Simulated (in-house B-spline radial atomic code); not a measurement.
**Ra⁺: a fraction of an electron removed from 6p**

Aim: the energy of Ra⁺ as a fraction of an electron is removed from 6p, to see how far it bends away from a straight line.

Method: scalar-relativistic (spin-free one-electron X2C) Hartree-Fock (fractional occupations), spin-polarised, spherical fractional occupations, Fermi nucleus, basis-set limit. Code: in-house B-spline radial atomic code version 1.

## Step 1: Starting point

| Quantity | Value |
| --- | --- |
| element | radium (Z = 88) |
| charge | +1 |
| electrons | 87 |
| configuration | [Rn] 7s1 |
| Hamiltonian | scalar-relativistic (X2C) |
| nucleus | Fermi, rms radius 5.721 fm |

The outer shells:

[Rn] 7s1
```
[Rn] core
7s [↑ ]
```

Where spins are not typed, each open shell is filled with up spins first.

## Step 2: The start, at fraction 0

Input settings:

```ini
Z = 88
electrons = 87.0
configuration = [Rn] 7s1
hamiltonian = x2c
method = hf,
spin_polarised = True
nucleus = fermi
rms_radius = 5.7211
mass_number = 226
atomic_mass = 226.025408186
speed_of_light = 137.035999084
```

From the run's result record (rounded, not every field):

```text
{
  "status": "converged",
  "scf [iteration, energy, orbital gradient]": [
    [1, -24972.436324, 1.2],
    [2, -24974.3803596, 0.0896],
    [3, -24974.476341, 0.03],
    [4, -24974.487715, 0.0131],
    [5, -24974.4906097, 0.00285],
    [6, -24974.4908604, 0.0011],
    [7, -24974.4909013, 0.000487],
    [8, -24974.4909107, 0.000132],
    [9, -24974.4909115, 3.73e-05],
    [10, -24974.4909115, 2.91e-06],
    [11, -24974.4909115, 6.38e-07]
  ],
  "energy [hartree]": {"total": -24974.4909115, "kinetic": 29921.8794708, "nuclear": -63893.3040098, "coulomb": 9437.79541312, "exact_exchange": -440.861785591},
  "orbitals [hartree, bohr; first row names the columns]": [
    ["name", "occ", "eps", "<r>", "<r^2>", "<1/r>", "r_max"],
    ["1s up", 1.0, -3841.3577, 0.013646, 0.00026701, 129.44, 0.0077326],
    ["1s down", 1.0, -3841.3569, 0.013646, 0.00026701, 129.44, 0.0077327],
    ["2s up", 1.0, -712.29715, 0.060188, 0.0043634, 30.783, 0.051405],
    ["2s down", 1.0, -712.29644, 0.060188, 0.0043634, 30.783, 0.051405],
    ["2p up", 3.0, -604.35067, 0.05563, 0.0038082, 23.338, 0.042837],
    ["2p down", 3.0, -604.35056, 0.05563, 0.0038082, 23.338, 0.042837],
    ["3s up", 1.0, -179.81157, 0.15696, 0.02835, 10.941, 0.14587],
    ["3s down", 1.0, -179.81071, 0.15696, 0.028351, 10.941, 0.14587],
    ["3p up", 3.0, -148.92508, 0.15985, 0.029775, 9.0, 0.14693],
    ["3p down", 3.0, -148.92487, 0.15985, 0.029775, 9.0, 0.14693],
    ["3d up", 5.0, -118.30906, 0.14629, 0.025045, 8.1905, 0.12034],
    ["3d down", 5.0, -118.30893, 0.14629, 0.025045, 8.1905, 0.12034],
    ["4s up", 1.0, -45.878828, 0.3435, 0.13324, 4.5702, 0.32638],
    ["4s down", 1.0, -45.877491, 0.34351, 0.13325, 4.57, 0.32639],
    ["4p up", 3.0, -35.559308, 0.36627, 0.15249, 3.8936, 0.34511],
    ["4p down", 3.0, -35.558924, 0.36626, 0.15249, 3.8936, 0.34511],
    ["4d up", 5.0, -23.875805, 0.38305, 0.16903, 3.4641, 0.35042],
    ["4d down", 5.0, -23.875506, 0.38305, 0.16902, 3.4641, 0.35042],
    ["5s up", 1.0, -10.205672, 0.73747, 0.6074, 1.9282, 0.69253],
    ["5s down", 1.0, -10.203078, 0.7376, 0.6076, 1.9277, 0.69263],
    ["5p up", 3.0, -7.0054365, 0.82561, 0.76477, 1.636, 0.76405],
    ["5p down", 3.0, -7.0045234, 0.82545, 0.76447, 1.6363, 0.764],
    ["4f up", 7.0, -11.402318, 0.38706, 0.17628, 3.0861, 0.30907],
    ["4f down", 7.0, -11.402103, 0.38706, 0.17628, 3.0861, 0.30907],
    ["5d up", 5.0, -3.1940782, 0.99605, 1.1293, 1.3168, 0.88113],
    ["5d down", 5.0, -3.1928747, 0.99602, 1.1293, 1.3169, 0.88101],
    ["6s up", 1.0, -1.82395, 1.7041, 3.2488, 0.77291, 1.5391],
    ["6s down", 1.0, -1.8169303, 1.7091, 3.2668, 0.76978, 1.5427],
    ["6p up", 3.0, -1.0056572, 2.09, 4.9269, 0.61288, 1.8308],
    ["6p down", 3.0, -1.0016048, 2.0668, 4.7997, 0.61854, 1.8267],
    ["7s up", 1.0, -0.34873341, 4.521, 22.782, 0.2747, 4.028]
  ],
  "sum_r [bohr^k]": {"-1": 760.9591, "1": 52.14456, "2": 81.43048}
}
```

Wall time 0.35 s (1 thread, shared host).

## Step 3: 0.02 electron removed from 6p

Changes to the settings of step 2:

```diff
@@ -1,4 +1,4 @@
 Z = 88
-electrons = 87.0
-configuration = [Rn] 7s1
+electrons = 86.98
+configuration = [Xe] 4f14 5d10 6s2 6p5.98 7s1
 hamiltonian = x2c
```

Main fields:

```text
{
  "status": "converged",
  "scf [iteration, energy, orbital gradient]": [
    [1, -24972.4028941, 1.2],
    [2, -24974.3603897, 0.0894],
    [3, -24974.4562302, 0.03],
    [4, -24974.4676497, 0.0131],
    [5, -24974.4705424, 0.00285],
    [6, -24974.4707921, 0.0011],
    [7, -24974.4708326, 0.000487],
    [8, -24974.4708418, 0.000133],
    [9, -24974.4708426, 3.68e-05],
    [10, -24974.4708427, 2.83e-06],
    [11, -24974.4708427, 6.16e-07]
  ],
  "energy [hartree]": {"total": -24974.4708427, "kinetic": 29921.8597019, "nuclear": -63892.576214, "coulomb": 9437.09580782, "exact_exchange": -440.850138344},
  "orbitals [hartree, bohr; first row names the columns]": [
    ["name", "occ", "eps", "<r>"],
    ["1s up", 1.0, -3841.366, 0.013646],
    ["1s down", 1.0, -3841.3651, 0.013646],
    ["2s up", 1.0, -712.30541, 0.060188],
    ["2s down", 1.0, -712.30467, 0.060188],
    ["2p up", 3.0, -604.35894, 0.05563],
    ["2p down", 3.0, -604.35878, 0.05563],
    ["3s up", 1.0, -179.81981, 0.15696],
    ["3s down", 1.0, -179.81889, 0.15696],
    ["3p up", 3.0, -148.93331, 0.15985],
    ["3p down", 3.0, -148.93304, 0.15985],
    ["3d up", 5.0, -118.31728, 0.14629],
    ["3d down", 5.0, -118.31713, 0.14629],
    ["4s up", 1.0, -45.887064, 0.3435],
    ["4s down", 1.0, -45.885615, 0.34351],
    ["4p up", 3.0, -35.567529, 0.36627],
    ["4p down", 3.0, -35.567026, 0.36626],
    ["4d up", 5.0, -23.884008, 0.38305],
    ["4d down", 5.0, -23.883649, 0.38305],
    ["5s up", 1.0, -10.213905, 0.73746],
    ["5s down", 1.0, -10.211021, 0.7376],
    ["5p up", 3.0, -7.013617, 0.8256],
    ["5p down", 3.0, -7.0124433, 0.82545],
    ["4f up", 7.0, -11.41051, 0.38706],
    ["4f down", 7.0, -11.410252, 0.38706],
    ["5d up", 5.0, -3.2022006, 0.99604],
    ["5d down", 5.0, -3.2007665, 0.99593],
    ["6s up", 1.0, -1.8319899, 1.7036],
    ["6s down", 1.0, -1.8226836, 1.7085],
    ["6p up", 3.0, -1.0130813, 2.0884],
    ["6p down", 2.98, -1.0052848, 2.0663],
    ["7s up", 1.0, -0.35342252, 4.5055]
  ],
  "sum_r [bohr^k]": {"-1": 760.9509, "1": 52.07978, "2": 81.13638},
  "energy_minus_base [hartree]": 0.0200688774
}
```

Run time: 0.35 s. Hardware: 1 thread, shared host.

energy_minus_base is the energy less that of the reference run.

## Step 4: 0.13 electron removed from 6p

Changes to the settings of step 3:

```diff
@@ -1,4 +1,4 @@
 Z = 88
-electrons = 86.98
-configuration = [Xe] 4f14 5d10 6s2 6p5.98 7s1
+electrons = 86.87
+configuration = [Xe] 4f14 5d10 6s2 6p5.87 7s1
 hamiltonian = x2c
```

Main fields:

```text
{
  "status": "converged",
  "scf [iteration, energy, orbital gradient]": [
    [1, -24972.221852, 1.2],
    [2, -24974.2492995, 0.0883],
    [3, -24974.3443463, 0.03],
    [4, -24974.3559771, 0.0132],
    [5, -24974.358851, 0.00286],
    [6, -24974.3590944, 0.0011],
    [7, -24974.3591324, 0.000484],
    [8, -24974.3591408, 0.000127],
    [9, -24974.3591415, 3.36e-05],
    [10, -24974.3591416, 2.44e-06],
    [11, -24974.3591416, 5.08e-07]
  ],
  "energy [hartree]": {"total": -24974.3591415, "kinetic": 29921.7495762, "nuclear": -63888.5524187, "coulomb": 9433.23079076, "exact_exchange": -440.78708986},
  "orbitals [hartree, bohr; first row names the columns]": [
    ["name", "occ", "eps", "<r>"],
    ["1s up", 1.0, -3841.4121, 0.013646],
    ["1s down", 1.0, -3841.4108, 0.013646],
    ["2s up", 1.0, -712.35107, 0.060188],
    ["2s down", 1.0, -712.35017, 0.060188],
    ["2p up", 3.0, -604.40463, 0.05563],
    ["2p down", 3.0, -604.40418, 0.05563],
    ["3s up", 1.0, -179.86535, 0.15696],
    ["3s down", 1.0, -179.86412, 0.15696],
    ["3p up", 3.0, -148.97883, 0.15985],
    ["3p down", 3.0, -148.97816, 0.15985],
    ["3d up", 5.0, -118.36272, 0.14629],
    ["3d down", 5.0, -118.36242, 0.14629],
    ["4s up", 1.0, -45.932591, 0.3435],
    ["4s down", 1.0, -45.930523, 0.34351],
    ["4p up", 3.0, -35.612975, 0.36626],
    ["4p down", 3.0, -35.611818, 0.36626],
    ["4d up", 5.0, -23.929352, 0.38305],
    ["4d down", 5.0, -23.928665, 0.38304],
    ["5s up", 1.0, -10.259408, 0.73743],
    ["5s down", 1.0, -10.254931, 0.73761],
    ["5p up", 3.0, -7.0588328, 0.82557],
    ["5p down", 3.0, -7.0562235, 0.82547],
    ["4f up", 7.0, -11.455801, 0.38706],
    ["4f down", 7.0, -11.455302, 0.38706],
    ["5d up", 5.0, -3.2470929, 0.99597],
    ["5d down", 5.0, -3.2443905, 0.9954],
    ["6s up", 1.0, -1.8763903, 1.7005],
    ["6s down", 1.0, -1.8545219, 1.705],
    ["6p up", 3.0, -1.0541097, 2.08],
    ["6p down", 2.87, -1.0256911, 2.0634],
    ["7s up", 1.0, -0.37945601, 4.4243]
  ],
  "sum_r [bohr^k]": {"-1": 760.9053, "1": 51.72804, "2": 79.57301},
  "energy_minus_base [hartree]": 0.131769994
}
```

It took 0.35 s on 1 thread, shared host.

## Step 5: 0.31 electron removed from 6p

Changes to the settings of step 4:

```diff
@@ -1,4 +1,4 @@
 Z = 88
-electrons = 86.87
-configuration = [Xe] 4f14 5d10 6s2 6p5.87 7s1
+electrons = 86.69
+configuration = [Xe] 4f14 5d10 6s2 6p5.69 7s1
 hamiltonian = x2c
```

Main fields:

```text
{
  "status": "converged",
  "scf [iteration, energy, orbital gradient]": [
    [1, -24971.942596, 1.2],
    [2, -24974.0632551, 0.0867],
    [3, -24974.1565987, 0.03],
    [4, -24974.1683952, 0.0132],
    [5, -24974.1711987, 0.00286],
    [6, -24974.1714294, 0.00109],
    [7, -24974.1714629, 0.000467],
    [8, -24974.17147, 0.000114],
    [9, -24974.1714706, 2.85e-05],
    [10, -24974.1714706, 2e-06],
    [11, -24974.1714706, 3.4e-07]
  ],
  "energy [hartree]": {"total": -24974.1714706, "kinetic": 29921.5641211, "nuclear": -63881.8944704, "coulomb": 9426.84652528, "exact_exchange": -440.687646574},
  "orbitals [hartree, bohr; first row names the columns]": [
    ["name", "occ", "eps", "<r>"],
    ["1s up", 1.0, -3841.4883, 0.013646],
    ["1s down", 1.0, -3841.4865, 0.013646],
    ["2s up", 1.0, -712.4266, 0.060188],
    ["2s down", 1.0, -712.42544, 0.060188],
    ["2p up", 3.0, -604.48023, 0.05563],
    ["2p down", 3.0, -604.47931, 0.05563],
    ["3s up", 1.0, -179.94067, 0.15695],
    ["3s down", 1.0, -179.93893, 0.15696],
    ["3p up", 3.0, -149.05412, 0.15985],
    ["3p down", 3.0, -149.0528, 0.15985],
    ["3d up", 5.0, -118.43791, 0.14629],
    ["3d down", 5.0, -118.43735, 0.14629],
    ["4s up", 1.0, -46.007894, 0.3435],
    ["4s down", 1.0, -46.004814, 0.34351],
    ["4p up", 3.0, -35.688148, 0.36626],
    ["4p down", 3.0, -35.685916, 0.36627],
    ["4d up", 5.0, -24.004358, 0.38305],
    ["4d down", 5.0, -24.003131, 0.38304],
    ["5s up", 1.0, -10.33465, 0.73737],
    ["5s down", 1.0, -10.32756, 0.73763],
    ["5p up", 3.0, -7.133602, 0.82552],
    ["5p down", 3.0, -7.1286332, 0.82548],
    ["4f up", 7.0, -11.53072, 0.38706],
    ["4f down", 7.0, -11.529825, 0.38705],
    ["5d up", 5.0, -3.3213174, 0.99584],
    ["5d down", 5.0, -3.3165406, 0.99455],
    ["6s up", 1.0, -1.9496751, 1.6955],
    ["6s down", 1.0, -1.907298, 1.6994],
    ["6p up", 3.0, -1.1219285, 2.0667],
    ["6p down", 2.69, -1.0596556, 2.0585],
    ["7s up", 1.0, -0.42291197, 4.3039]
  ],
  "sum_r [bohr^k]": {"-1": 760.8298, "1": 51.16748, "2": 77.18801},
  "energy_minus_base [hartree]": 0.319440921
}
```

Run time: 0.35 s. Hardware: 1 thread, shared host.

## Step 6: 0.45 electron removed from 6p

Changes to the settings of step 5:

```diff
@@ -1,4 +1,4 @@
 Z = 88
-electrons = 86.69
-configuration = [Xe] 4f14 5d10 6s2 6p5.69 7s1
+electrons = 86.55
+configuration = [Xe] 4f14 5d10 6s2 6p5.55 7s1
 hamiltonian = x2c
```

Main fields:

```text
{
  "status": "converged",
  "scf [iteration, energy, orbital gradient]": [
    [1, -24971.7367499, 1.2],
    [2, -24973.9147266, 0.0854],
    [3, -24974.0064311, 0.03],
    [4, -24974.0182508, 0.0132],
    [5, -24974.0209852, 0.00284],
    [6, -24974.0212055, 0.00107],
    [7, -24974.0212356, 0.000445],
    [8, -24974.0212419, 0.000104],
    [9, -24974.0212423, 2.49e-05],
    [10, -24974.0212424, 1.77e-06],
    [11, -24974.0212424, 2.29e-07]
  ],
  "energy [hartree]": {"total": -24974.0212424, "kinetic": 29921.4153048, "nuclear": -63876.6560305, "coulomb": 9421.83302632, "exact_exchange": -440.613542995},
  "orbitals [hartree, bohr; first row names the columns]": [
    ["name", "occ", "eps", "<r>"],
    ["1s up", 1.0, -3841.5483, 0.013646],
    ["1s down", 1.0, -3841.546, 0.013646],
    ["2s up", 1.0, -712.48601, 0.060188],
    ["2s down", 1.0, -712.48465, 0.060188],
    ["2p up", 3.0, -604.5397, 0.05563],
    ["2p down", 3.0, -604.5384, 0.05563],
    ["3s up", 1.0, -179.99992, 0.15695],
    ["3s down", 1.0, -179.99778, 0.15696],
    ["3p up", 3.0, -149.11334, 0.15985],
    ["3p down", 3.0, -149.11152, 0.15985],
    ["3d up", 5.0, -118.49705, 0.14629],
    ["3d down", 5.0, -118.49629, 0.14629],
    ["4s up", 1.0, -46.06712, 0.3435],
    ["4s down", 1.0, -46.063249, 0.34351],
    ["4p up", 3.0, -35.747271, 0.36626],
    ["4p down", 3.0, -35.744199, 0.36627],
    ["4d up", 5.0, -24.063353, 0.38305],
    ["4d down", 5.0, -24.061703, 0.38303],
    ["5s up", 1.0, -10.393809, 0.73732],
    ["5s down", 1.0, -10.384679, 0.73765],
    ["5p up", 3.0, -7.1923894, 0.82549],
    ["5p down", 3.0, -7.1855759, 0.8255],
    ["4f up", 7.0, -11.589645, 0.38705],
    ["4f down", 7.0, -11.588441, 0.38704],
    ["5d up", 5.0, -3.3796679, 0.99573],
    ["5d down", 5.0, -3.3732777, 0.99389],
    ["6s up", 1.0, -2.007182, 1.6916],
    ["6s down", 1.0, -1.9488893, 1.695],
    ["6p up", 3.0, -1.175226, 2.0568],
    ["6p down", 2.55, -1.0865261, 2.0548],
    ["7s up", 1.0, -0.45741005, 4.2191]
  ],
  "sum_r [bohr^k]": {"-1": 760.7704, "1": 50.74272, "2": 75.45789},
  "energy_minus_base [hartree]": 0.469669188
}
```

Run time: 0.35 s. Hardware: 1 thread, shared host.

## Step 7: 0.5 electron removed from 6p

Changes to the settings of step 6:

```diff
@@ -1,4 +1,4 @@
 Z = 88
-electrons = 86.55
-configuration = [Xe] 4f14 5d10 6s2 6p5.55 7s1
+electrons = 86.5
+configuration = [Xe] 4f14 5d10 6s2 6p5.5 7s1
 hamiltonian = x2c
```

Main fields:

```text
{
  "status": "converged",
  "scf [iteration, energy, orbital gradient]": [
    [1, -24971.6642068, 1.2],
    [2, -24973.8607972, 0.085],
    [3, -24973.9518911, 0.03],
    [4, -24973.9637105, 0.0132],
    [5, -24973.9664218, 0.00284],
    [6, -24973.9666387, 0.00106],
    [7, -24973.9666677, 0.000436],
    [8, -24973.9666736, 9.99e-05],
    [9, -24973.9666741, 2.38e-05],
    [10, -24973.9666741, 1.7e-06],
    [11, -24973.9666741, 1.96e-07]
  ],
  "energy [hartree]": {"total": -24973.9666741, "kinetic": 29921.3611746, "nuclear": -63874.7729167, "coulomb": 9420.03284021, "exact_exchange": -440.587772154},
  "orbitals [hartree, bohr; first row names the columns]": [
    ["name", "occ", "eps", "<r>"],
    ["1s up", 1.0, -3841.5698, 0.013646],
    ["1s down", 1.0, -3841.5673, 0.013646],
    ["2s up", 1.0, -712.50737, 0.060188],
    ["2s down", 1.0, -712.50594, 0.060188],
    ["2p up", 3.0, -604.56108, 0.05563],
    ["2p down", 3.0, -604.55965, 0.05563],
    ["3s up", 1.0, -180.02121, 0.15695],
    ["3s down", 1.0, -180.01894, 0.15696],
    ["3p up", 3.0, -149.13463, 0.15985],
    ["3p down", 3.0, -149.13262, 0.15985],
    ["3d up", 5.0, -118.5183, 0.14629],
    ["3d down", 5.0, -118.51747, 0.14629],
    ["4s up", 1.0, -46.088406, 0.34349],
    ["4s down", 1.0, -46.084252, 0.34351],
    ["4p up", 3.0, -35.768521, 0.36626],
    ["4p down", 3.0, -35.765147, 0.36627],
    ["4d up", 5.0, -24.084556, 0.38305],
    ["4d down", 5.0, -24.082754, 0.38303],
    ["5s up", 1.0, -10.415066, 0.7373],
    ["5s down", 1.0, -10.405207, 0.73765],
    ["5p up", 3.0, -7.2135136, 0.82547],
    ["5p down", 3.0, -7.2060391, 0.8255],
    ["4f up", 7.0, -11.610824, 0.38705],
    ["4f down", 7.0, -11.609508, 0.38704],
    ["5d up", 5.0, -3.4006332, 0.99569],
    ["5d down", 5.0, -3.3936668, 0.99365],
    ["6s up", 1.0, -2.0278227, 1.6903],
    ["6s down", 1.0, -1.9638526, 1.6934],
    ["6p up", 3.0, -1.1943719, 2.0533],
    ["6p down", 2.5, -1.096213, 2.0534],
    ["7s up", 1.0, -0.46987316, 4.1905]
  ],
  "sum_r [bohr^k]": {"-1": 760.749, "1": 50.59315, "2": 74.86297},
  "energy_minus_base [hartree]": 0.524237469
}
```

Wall time 0.35 s (1 thread, shared host).

## Step 8: 0.62 electron removed from 6p

Changes to the settings of step 7:

```diff
@@ -1,4 +1,4 @@
 Z = 88
-electrons = 86.5
-configuration = [Xe] 4f14 5d10 6s2 6p5.5 7s1
+electrons = 86.38
+configuration = [Xe] 4f14 5d10 6s2 6p5.38 7s1
 hamiltonian = x2c
```

Main fields:

```text
{
  "status": "converged",
  "scf [iteration, energy, orbital gradient]": [
    [1, -24971.4951088, 1.2],
    [2, -24973.72957, 0.0839],
    [3, -24973.8190463, 0.03],
    [4, -24973.8308309, 0.0132],
    [5, -24973.8334845, 0.00282],
    [6, -24973.833693, 0.00103],
    [7, -24973.8337194, 0.000412],
    [8, -24973.8337247, 9.4e-05],
    [9, -24973.8337251, 2.13e-05],
    [10, -24973.8337251, 1.55e-06],
    [11, -24973.8337251, 1.24e-07]
  ],
  "energy [hartree]": {"total": -24973.8337251, "kinetic": 29921.2291345, "nuclear": -63870.22792, "coulomb": 9415.69248722, "exact_exchange": -440.52742677},
  "orbitals [hartree, bohr; first row names the columns]": [
    ["name", "occ", "eps", "<r>"],
    ["1s up", 1.0, -3841.6218, 0.013646],
    ["1s down", 1.0, -3841.619, 0.013646],
    ["2s up", 1.0, -712.55891, 0.060188],
    ["2s down", 1.0, -712.5573, 0.060188],
    ["2p up", 3.0, -604.61267, 0.05563],
    ["2p down", 3.0, -604.61091, 0.05563],
    ["3s up", 1.0, -180.0726, 0.15695],
    ["3s down", 1.0, -180.06998, 0.15696],
    ["3p up", 3.0, -149.186, 0.15985],
    ["3p down", 3.0, -149.18355, 0.15985],
    ["3d up", 5.0, -118.5696, 0.14629],
    ["3d down", 5.0, -118.5686, 0.14629],
    ["4s up", 1.0, -46.139769, 0.34349],
    ["4s down", 1.0, -46.134936, 0.34351],
    ["4p up", 3.0, -35.819796, 0.36626],
    ["4p down", 3.0, -35.815699, 0.36627],
    ["4d up", 5.0, -24.135722, 0.38305],
    ["4d down", 5.0, -24.133554, 0.38303],
    ["5s up", 1.0, -10.466353, 0.73726],
    ["5s down", 1.0, -10.454738, 0.73767],
    ["5p up", 3.0, -7.2644791, 0.82544],
    ["5p down", 3.0, -7.2554136, 0.82551],
    ["4f up", 7.0, -11.661929, 0.38705],
    ["4f down", 7.0, -11.660347, 0.38703],
    ["5d up", 5.0, -3.4512114, 0.99559],
    ["5d down", 5.0, -3.4428615, 0.99308],
    ["6s up", 1.0, -2.0775725, 1.6871],
    ["6s down", 1.0, -1.9999896, 1.6897],
    ["6p up", 3.0, -1.2405516, 2.045],
    ["6p down", 2.38, -1.1196463, 2.0502],
    ["7s up", 1.0, -0.50008084, 4.1251]
  ],
  "sum_r [bohr^k]": {"-1": 760.6975, "1": 50.23838, "2": 73.47932},
  "energy_minus_base [hartree]": 0.657186459
}
```

Run time: 0.35 s. Hardware: 1 thread, shared host.

(Part 1 of 2 ends here.)
